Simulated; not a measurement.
# Y3Cl: one candidate structure, part 2 of 2

Where does Y3Cl go from the start given, anti-AlF3 type (R-3c, No. 167)?

DFT PBE, scalar-relativistic, plane waves, PAW.

## (4) Full relaxation

input.yaml reads:

```yaml
crystal:
  lattice:
    - [3.3298201229, 1.9224725443, 5.9484243953]
    - [-3.3298201229, 1.9224725443, 5.9484243953]
    - [0.0, -3.8449450886, 5.9484243953]
  atoms:
    - { symbol: "Y", position: [0.568105553, 0.931894447, 0.25] }
    - { symbol: "Y", position: [0.25, 0.568105553, 0.931894447] }
    - { symbol: "Y", position: [0.931894447, 0.25, 0.568105553] }
    - { symbol: "Y", position: [0.431894447, 0.068105553, 0.75] }
    - { symbol: "Y", position: [0.75, 0.431894447, 0.068105553] }
    - { symbol: "Y", position: [0.068105553, 0.75, 0.431894447] }
    - { symbol: Cl, position: [0.0, 0.0, 0.0] }
    - { symbol: Cl, position: [0.5, 0.5, 0.5] }
basis:
  ecutwfc: 420
kpoints:
  mp_grid: { grid: [6, 6, 6] }
hamiltonian:
  xc: pbe
scf:
  occupations: { method: gaussian, width: 0.1 }
output:
  forces: true
  stress: true
  eigenvalues: true
relax:
  adjacent_minimum: "off"
  f_tol: 0.01
  max_steps: 80
  cell: { stress_tol: 0.05 }
```

Run with:

```console
> dft run input.yaml --threads 1 --pin off --max-ram 2560MiB --backend cpu --events-out ev --progress --plain --runs-dir out
```

The program printed:

```text
Warning: RAYON_NUM_THREADS=1 ignored (pool sized by the plan → 1); use --threads N
Engine: dft, x86_64-unknown-linux-gnu
Pseudopotentials: kind: paw
Pseudopotential: Y, paw, valence charge 11, recommended cutoff 420 eV (normal), Y.paw
Pseudopotential: Cl, paw, valence charge 7, recommended cutoff 420 eV (normal), Cl.paw
Functional definition: PBE
  parameter kappa = 0.804
  parameter beta = 0.06672455060314922
  exchange = pbe_x(kappa = kappa, mu = beta*pi^2/3)
  correlation = pbe_c(beta = beta)
Crystal: 8 atoms, lattice volume = 228.473 Å³
Basis set: ecut = 420 eV, 4447 PW (Γ), exchange–correlation on 96×96×96 points (8 copies of the dense FFT grid, shifted against one another)
Bands: 48, of which v1, the nominal top of the filled ones, is band 40 counted from 1 (39 counted from 0)
Symmetry: 12 space group operations
Space group: R-3c (ITA 167), of the structure as read, at distance tolerance 6.1e-5 Å
k-points: 32 of 216
Non-local potential: Y, projectors of the file, l = 0: 3, l = 1: 2, l = 2: 2, l = 3: 1
Non-local potential: Cl, projectors of the file, l = 0: 2, l = 1: 2, l = 2: 2
PAW form: soft (Blöchl's): semilocal exchange-correlation on the pseudo side does not see the compensation charge
PAW one-centre angular grid: Y, 590 points (default); XC on 64 Gauss nodes
PAW one-centre angular grid: Cl, 110 points (default); XC on 64 Gauss nodes
Initial density: superposition of atomic densities (neutral atoms: chi_scale 0, normalization atom), corrected by the library's trained network
Initial wavefunctions: pseudopotential atomic-orbital guess
Functional: x = pbe(κ = 0.804, μ = 0.2195149727645171), c = pbe(β = 0.06672455060314922)
SCF iter   1: F=—  HF=-25256.344125 eV  |F-HF|=—  |Δ(HF+E_count)|=         —  Δρ=4.06e-3  dr2=6.40e-2  ethr=1.77e-3  ⟨swp⟩=7.2  Hψ=6553  notcnv=0
preconditioner: auto → Kerker (q_TF=auto, 2.291 Å⁻¹)  [metal: Δε(μ)=0.017 eV  Ē_g=4.756 eV  σ=0.100 eV  W_gap=0.09  n_scr=58 (ndim 8)  ℏωp=13.0 eV  f_vac=0.000  D(μ)=8.35/eV (n_scr^D=58)]
SCF iter   2: F=—  HF=-25256.334767 eV  |F-HF|=—  |Δ(HF+E_count)|=   9.36e-3  Δρ=2.35e-3  dr2=2.46e-2  ethr=8.00e-5  ⟨swp⟩=2.0  Hψ=2040  notcnv=0
SCF iter   3: F=—  HF=-25256.330130 eV  |F-HF|=—  |Δ(HF+E_count)|=   4.64e-3  Δρ=5.30e-4  dr2=9.15e-4  ethr=3.07e-5  ⟨swp⟩=2.0  Hψ=1930  notcnv=0
SCF iter   4: F=—  HF=-25256.330042 eV  |F-HF|=—  |Δ(HF+E_count)|=   8.80e-5  Δρ=1.17e-4  dr2=4.29e-5  ethr=1.14e-6  ⟨swp⟩=2.3  Hψ=2057  notcnv=0
SCF iter   5: F=—  HF=-25256.329819 eV  |F-HF|=—  |Δ(HF+E_count)|=   2.23e-4  Δρ=2.54e-5  dr2=1.48e-6  ethr=5.36e-8  ⟨swp⟩=2.0  Hψ=1931  notcnv=0
SCF iter   6: F=—  HF=-25256.329820 eV  |F-HF|=—  |Δ(HF+E_count)|=   2.24e-7  Δρ=6.58e-6  dr2=1.74e-7  ethr=1.85e-9  ⟨swp⟩=3.0  Hψ=2840  notcnv=0
SCF iter   7: F=-25256.329820 eV  HF=-25256.329820 eV  |F-HF|=6.48e-10  |Δ(HF+E_count)|=   1.09e-8  Δρ=1.39e-6  dr2=6.24e-9  ethr=1.25e-10  ⟨swp⟩=10.5  Hψ=5705  notcnv=0
SCF 1 converged in 7 iterations: F = -25256.329820 eV  dr2 = 6.24e-9
relax step   1: F+E_penalty+E_count = -25256.32981965 eV  Δ(F+E_penalty+E_count) = +0.000e0 eV  max|allowed force component| = 7.668e-4 eV/Å  Δτ_max = 0.0000 Å  P = +0.066 GPa  Ω = 228.473 Å³  (7 SCF iters, dr2 threshold 1.00e-7 eV, accepted)
Crystal: 8 atoms, lattice volume = 229.392 Å³
Basis set: ecut = 420 eV, 4459 PW (Γ), exchange–correlation on 96×96×96 points (8 copies of the dense FFT grid, shifted against one another)
Initial density: handed on by an earlier stage of this run
Initial wavefunctions: those handed on with the density
iter 1 solved again at ethr=1.45e-6 eV; its pass at ethr=3.10e-3 eV (dr2=1.16e-3 eV) is discarded
SCF iter   1: F=—  HF=-25256.330283 eV  |F-HF|=—  |Δ(HF+E_count)|=         —  Δρ=4.10e-4  dr2=1.04e-3  ethr=1.45e-6  ⟨swp⟩=2.3  Hψ=6932  notcnv=0
preconditioner: auto → Kerker (q_TF=auto, 2.289 Å⁻¹)  [metal: Δε(μ)=0.017 eV  Ē_g=4.688 eV  σ=0.100 eV  W_gap=0.10  n_scr=52 (ndim 8)  ℏωp=13.0 eV  f_vac=0.000  D(μ)=8.45/eV (n_scr^D=58)]
SCF iter   2: F=—  HF=-25256.330103 eV  |F-HF|=—  |Δ(HF+E_count)|=   1.80e-4  Δρ=2.42e-4  dr2=3.84e-4  ethr=1.30e-6  ⟨swp⟩=1.8  Hψ=1701  notcnv=0
SCF iter   3: F=—  HF=-25256.329983 eV  |F-HF|=—  |Δ(HF+E_count)|=   1.20e-4  Δρ=5.28e-5  dr2=2.10e-5  ethr=4.80e-7  ⟨swp⟩=2.0  Hψ=1800  notcnv=0
SCF iter   4: F=—  HF=-25256.329766 eV  |F-HF|=—  |Δ(HF+E_count)|=   2.17e-4  Δρ=2.04e-5  dr2=1.16e-6  ethr=2.63e-8  ⟨swp⟩=2.0  Hψ=1974  notcnv=0
SCF iter   5: F=—  HF=-25256.329766 eV  |F-HF|=—  |Δ(HF+E_count)|=   1.05e-7  Δρ=6.11e-6  dr2=1.34e-7  ethr=1.46e-9  ⟨swp⟩=2.0  Hψ=2631  notcnv=0
SCF iter   6: F=-25256.329766 eV  HF=-25256.329766 eV  |F-HF|=6.21e-9  |Δ(HF+E_count)|=   1.97e-8  Δρ=1.73e-6  dr2=1.11e-8  ethr=1.29e-10  ⟨swp⟩=5.5  Hψ=4937  notcnv=0
SCF 2 converged in 6 iterations: F = -25256.329766 eV  dr2 = 1.11e-8
relax step   2: F+E_penalty+E_count = -25256.32976588 eV  Δ(F+E_penalty+E_count) = +5.377e-5 eV  max|allowed force component| = 1.717e-2 eV/Å  Δτ_max = 0.0044 Å  P = -0.126 GPa  Ω = 229.392 Å³  energy of the carried Pulay correction = -1.925e-5 eV  (6 SCF iters, dr2 threshold 1.03e-7 eV, rejected (line search))
Crystal: 8 atoms, lattice volume = 228.678 Å³
iter 1 solved again at ethr=9.02e-7 eV; its pass at ethr=3.10e-3 eV (dr2=7.22e-4 eV) is discarded
SCF iter   1: F=—  HF=-25256.330669 eV  |F-HF|=—  |Δ(HF+E_count)|=         —  Δρ=3.03e-4  dr2=6.80e-4  ethr=9.02e-7  ⟨swp⟩=2.2  Hψ=6791  notcnv=0
preconditioner: auto → Kerker (q_TF=auto, 2.290 Å⁻¹)  [metal: Δε(μ)=0.018 eV  Ē_g=4.675 eV  σ=0.100 eV  W_gap=0.10  n_scr=52 (ndim 8)  ℏωp=13.0 eV  f_vac=0.000  D(μ)=8.44/eV (n_scr^D=58)]
SCF iter   2: F=—  HF=-25256.330548 eV  |F-HF|=—  |Δ(HF+E_count)|=   1.20e-4  Δρ=1.72e-4  dr2=2.38e-4  ethr=8.50e-7  ⟨swp⟩=1.1  Hψ=1538  notcnv=0
SCF iter   3: F=—  HF=-25256.330477 eV  |F-HF|=—  |Δ(HF+E_count)|=   7.18e-5  Δρ=5.37e-5  dr2=2.28e-5  ethr=2.98e-7  ⟨swp⟩=2.0  Hψ=1793  notcnv=0
SCF iter   4: F=—  HF=-25256.330462 eV  |F-HF|=—  |Δ(HF+E_count)|=   1.45e-5  Δρ=1.75e-5  dr2=1.09e-6  ethr=2.86e-8  ⟨swp⟩=2.0  Hψ=2012  notcnv=0
SCF iter   5: F=—  HF=-25256.330250 eV  |F-HF|=—  |Δ(HF+E_count)|=   2.12e-4  Δρ=6.23e-6  dr2=1.55e-7  ethr=1.36e-9  ⟨swp⟩=2.8  Hψ=2845  notcnv=0
SCF iter   6: F=—  HF=-25256.330250 eV  |F-HF|=—  |Δ(HF+E_count)|=   2.53e-8  Δρ=1.56e-6  dr2=1.05e-8  ethr=1.94e-10  ⟨swp⟩=3.0  Hψ=2685  notcnv=0
SCF iter   7: F=—  HF=-25256.330250 eV  |F-HF|=—  |Δ(HF+E_count)|=   2.09e-9  Δρ=2.42e-7  dr2=1.45e-10  ethr=1.32e-11  ⟨swp⟩=2.1  Hψ=2338  notcnv=0
SCF iter   8: F=-25256.330250 eV  HF=-25256.330250 eV  |F-HF|=7.28e-12  |Δ(HF+E_count)|=    0.00e0  Δρ=5.23e-8  dr2=5.83e-12  ethr=1.00e-12  ⟨swp⟩=4.3  Hψ=4789  notcnv=0
SCF 3 converged in 8 iterations: F = -25256.330250 eV  dr2 = 5.83e-12
relax step   3: F+E_penalty+E_count = -25256.33024985 eV  Δ(F+E_penalty+E_count) = -4.302e-4 eV  max|allowed force component| = 5.369e-3 eV/Å  Δτ_max = 0.0000 Å  P = +0.019 GPa  Ω = 228.678 Å³  energy of the carried Pulay correction = -4.307e-6 eV  (8 SCF iters, accepted)
Initial wavefunctions: pseudopotential atomic-orbital guess (no wavefunctions were taken with the density)
iter 1 solved again at ethr=3.02e-7 eV; its pass at ethr=3.10e-3 eV (dr2=2.42e-4 eV) is discarded
SCF iter   1: F=—  HF=-25256.330473 eV  |F-HF|=—  |Δ(HF+E_count)|=         —  Δρ=1.27e-6  dr2=7.50e-10  ethr=3.02e-7  ⟨swp⟩=3.6  Hψ=10106  notcnv=0
eigensolver tolerance schedule: the retry pair's looser diagonalisation over-reported the residual by 322702.49 of it (diagonalisation noise at an unbounded share of the residual, at the tolerance the schedule requests for it); recorded, not acted on — ethr = c·dr2/N_el stays at c = 1.0e-1
preconditioner: auto → Kerker (q_TF=auto, 2.290 Å⁻¹)  [metal: Δε(μ)=0.018 eV  Ē_g=4.681 eV  σ=0.100 eV  W_gap=0.10  n_scr=52 (ndim 8)  ℏωp=13.0 eV  f_vac=0.000  D(μ)=8.44/eV (n_scr^D=58)]
SCF iter   2: F=—  HF=-25256.330255 eV  |F-HF|=—  |Δ(HF+E_count)|=   2.18e-4  Δρ=6.51e-7  dr2=1.64e-10  ethr=1.00e-12  ⟨swp⟩=4.1  Hψ=4520  notcnv=0
SCF iter   3: F=-25256.330255 eV  HF=-25256.330255 eV  |F-HF|=3.13e-10  |Δ(HF+E_count)|=  8.88e-10  Δρ=3.38e-7  dr2=4.59e-11  ethr=1.00e-12  ⟨swp⟩=7.7  Hψ=5291  notcnv=0
SCF 4 converged in 3 iterations: F = -25256.330255 eV  dr2 = 4.59e-11
relax step   4: F+E_penalty+E_count = -25256.33025520 eV  Δ(F+E_penalty+E_count) = -5.344e-6 eV  max|allowed force component| = 5.370e-3 eV/Å  Δτ_max = 0.0000 Å  P = +0.019 GPa  Ω = 228.678 Å³  stress off target by 3.45e-2 GPa  SCF on the basis re-selected at this cell (its energy is not comparable with the rows above)  (3 SCF iters)
basis re-selected at this cell: Δ(F+E_penalty+E_count) = -5.344e-6 eV, ΔP = -0.000 GPa vs the last step (what re-selecting the basis moved, of the pressure what is left beyond the Pulay correction that the steps carried, after the strain that the cell walked since its last selection, with what the two solves' SCF thresholds leave and, on support functions, any second-order correction that the steps lacked; it is no measure of the basis error at this ecutwfc). This SCF's stress stands 3.45e-2 GPa from its target on what of the cell is left free (relax.cell.stress_tol is 5.00e-2 GPa) and its largest allowed force component is 5.37e-3 eV/Å (relax.f_tol is 1.00e-2 eV/Å): within both
SCF converged after 3 iterations
Free energy (F): -25256.330255 eV
Harris-Foulkes:  -25256.330255 eV  (|F-HF|=3.13e-10)
Internal energy: -25256.288051 eV  (E = F + TS)
E sigma→0 (E₀):  -25256.309153 eV
Entropy (-TS):   -0.042204 eV (-5.276 meV/atom)
Fermi energy:    9.542953 eV
--- Per-component energies (eV) ---
  E_band       = -746.430885
  E_kinetic    = 2155.025252
  E_local      = -4188.950677  (includes V_loc(G=0)·N_el)
  E_nonlocal   = 355.551847
  E_hartree    = 1342.094691
  E_xc         = -1254.478553
  E_vxc        = -1439.146544  (∫ρ·V_xc dr)
  E_paw        = -18270.697228  (= ΣΔE_a)
  E_vpaw       = -313.100537  (= ΣTr[D̂ρ^β])
  E_aug_tail   = 0.000195  (compensation charges beyond the density's cutoff)
  E_ewald      = -5394.833578
  E_smearing   = -0.042204  (= −TS)
  E_closure    = 0.000000  (closes the sum)
  Σ components = -25256.330255   (vs F -25256.330255, Δ=0.00e0)
--- Forces (eV/Å), atoms counted from 1 ---
  atom   1  Y      0.00536953     0.00000000    -0.00000000
  atom   2  Y     -0.00268477     0.00465015     0.00000000
  atom   3  Y     -0.00268477    -0.00465015    -0.00000000
  atom   4  Y     -0.00536953    -0.00000000     0.00000000
  atom   5  Y      0.00268477    -0.00465015    -0.00000000
  atom   6  Y      0.00268477     0.00465015     0.00000000
  atom   7  Cl     0.00000000     0.00000000    -0.00000000
  atom   8  Cl     0.00000000    -0.00000000     0.00000000
  max |Σ_I F_I| component: 1.30e-17 eV/Å
--- Stress (GPa, compression-positive) ---
        0.011677      -0.000000       0.000000
       -0.000000       0.011677      -0.000000
        0.000000      -0.000000       0.034474
  P = ⅓ Tr σ = 0.0193 GPa (0.193 kbar)
--- Band table (eV; the first three rows and the last of 32) ---
  k-point 0: bands = ["-33.3295", "-33.2861", "-33.2860", "-33.2860", "-33.2835", "-33.2835", "-13.8334", "-13.5396", "-13.5396", "-13.4157", "-13.3994", "-13.3859", "-13.3781", "-13.3781", "-13.3769", "-13.3262", "-13.3262", "-13.1842", "-13.1842", "-13.1760", "-13.1760", "-13.1198", "-13.1198", "-13.0940", "-8.9354", "-8.4736", "2.1016", "2.1016", "2.2542", "2.7305", "2.7305", "2.7320", "6.1001", "8.8158", "8.8158", "8.9865", "9.2014", "9.5916", "9.7226", "9.7226", "9.8080", "10.0742", "10.0742", "10.6734", "10.6734", "10.8228", "11.1350", "11.1350"]
  k-point 1: bands = ["-33.3265", "-33.2897", "-33.2870", "-33.2852", "-33.2836", "-33.2826", "-13.8212", "-13.5760", "-13.5301", "-13.4282", "-13.4160", "-13.3700", "-13.3613", "-13.3434", "-13.3421", "-13.3318", "-13.3231", "-13.2022", "-13.1934", "-13.1853", "-13.1800", "-13.1346", "-13.1203", "-13.0990", "-8.9008", "-8.5037", "2.1225", "2.1341", "2.2964", "2.6737", "2.6776", "2.7009", "6.3257", "8.6652", "8.7378", "8.9525", "9.1975", "9.3151", "9.4684", "9.8904", "9.8936", "9.9324", "10.2636", "10.4052", "10.6898", "11.1045", "11.1361", "11.2823"]
  k-point 2: bands = ["-33.3186", "-33.2975", "-33.2877", "-33.2857", "-33.2833", "-33.2819", "-13.7805", "-13.6410", "-13.5063", "-13.4450", "-13.3987", "-13.3891", "-13.3692", "-13.3125", "-13.3081", "-13.2954", "-13.2689", "-13.2521", "-13.2137", "-13.2019", "-13.1900", "-13.1647", "-13.1205", "-13.1087", "-8.8109", "-8.5849", "2.2004", "2.2266", "2.3990", "2.5352", "2.5363", "2.6239", "6.8988", "8.1966", "8.7229", "8.9102", "9.0756", "9.1378", "9.2610", "9.5740", "9.6827", "9.7903", "10.4576", "10.6274", "10.8700", "10.9712", "11.2793", "11.3707"]
  k-point 31: bands = ["-33.3078", "-33.3078", "-33.2848", "-33.2848", "-33.2848", "-33.2848", "-13.6572", "-13.6572", "-13.4536", "-13.4536", "-13.4536", "-13.4536", "-13.3581", "-13.3581", "-13.2497", "-13.2497", "-13.2497", "-13.2497", "-13.2475", "-13.2475", "-13.1603", "-13.1603", "-13.1603", "-13.1603", "-8.6956", "-8.6956", "2.3996", "2.3996", "2.3996", "2.3996", "2.4390", "2.4390", "7.6173", "7.6173", "9.0142", "9.0142", "9.0162", "9.0162", "9.0162", "9.0162", "10.2401", "10.2401", "10.6655", "10.6655", "10.6655", "10.6655", "11.7593", "11.7593"]
--- Relaxed structure (3 steps of the walk, 2 accepted, 1 SCFs on fresh bases) ---
  F+E_penalty+E_count = -25256.33025520 eV   max|allowed force component| = 5.370e-3 eV/Å   (the final SCF, on the basis selected at the relaxed cell)
  cell:  # Å, volume = 228.6784 Å³
    - [3.3269177678301625, 1.9207968688284933, 5.964175186909197]
    - [-3.3269177678301625, 1.9207968688284933, 5.964175186909197]
    - [7.065930846372649e-35, -3.8415937376569866, 5.964175186909197]
  atoms:
    - { symbol: Y, position: [0.5681013595012204, 0.9318986404987797, 0.25000000000000006] }
    - { symbol: Y, position: [0.25000000000000006, 0.5681013595012203, 0.9318986404987797] }
    - { symbol: Y, position: [0.9318986404987796, 0.2500000000000001, 0.5681013595012204] }
    - { symbol: Y, position: [0.4318986404987797, 0.06810135950122037, 0.75] }
    - { symbol: Y, position: [0.75, 0.4318986404987798, 0.06810135950122026] }
    - { symbol: Y, position: [0.06810135950122043, 0.7499999999999999, 0.4318986404987797] }
    - { symbol: Cl, position: [-4.919051485106542e-24, -6.851354878475823e-23, 7.343260026986417e-23] }
    - { symbol: Cl, position: [0.5, 0.5, 0.5] }
```

Wall time 2.2 min (1 thread of Intel Xeon Platinum 8259CL at 2.50GHz (Skylake/Cascade Lake), shared host); peak memory 0.66 GiB.

Step by step:

```
step  E - E(step 1) (eV/cell)  largest force component (eV/Å)  pressure (GPa)  volume (Å³)
   1                   0.0000                          0.0008            0.07       228.47
   2                   0.0001                          0.0172           -0.13       229.39
   3                  -0.0004                          0.0054            0.02       228.68
   4                  -0.0004                          0.0054            0.02       228.68
```

Step 1 is the start. Step 4 repeats the geometry before it on a plane-wave basis chosen anew for that cell, so its energy need not be comparable with the rows above. Step 2 was tried and not accepted.

Lengths and angles in the start's conventional setting:

|  | before | after | change |
| --- | --- | --- | --- |
| a (Å) | 6.660 | 6.654 | -0.1 % |
| b (Å) | 6.660 | 6.654 | -0.1 % |
| c (Å) | 17.845 | 17.893 | +0.3 % |
| volume (Å³/atom) | 28.56 | 28.58 | +0.1 % |
| shortest distance (Å) | 2.716 | 2.716 | 0.0 % |
| space group (0.01 Å) | R-3c | R-3c | same |

Forces and stress were held to the start's 12 operations: a distortion of lower symmetry was not tested.

## (5) Results

What follows sums up all 2 parts. Changes of volume or cell count from the first structure of part 1.

Formation energies count from the elements, computed with the same settings in runs not shown here.

| quantity | value |
| --- | --- |
| cell (conventional) | a = 6.654 Å, b = 6.654 Å, c = 17.893 Å, α = 90.00°, β = 90.00°, γ = 120.00° |
| space group | R-3c (No. 167) |
| volume | 28.58 Å³/atom |
| gap on the mesh | none (metal) |
| formation energy from the elements | -0.676 eV/atom |

The space group stayed R-3c, and from the first guess the volume went from 28.98 to 28.58 Å³/atom. With -0.68 eV/atom it lies under the elements, which doesn't yet make it stable against other compounds of them.
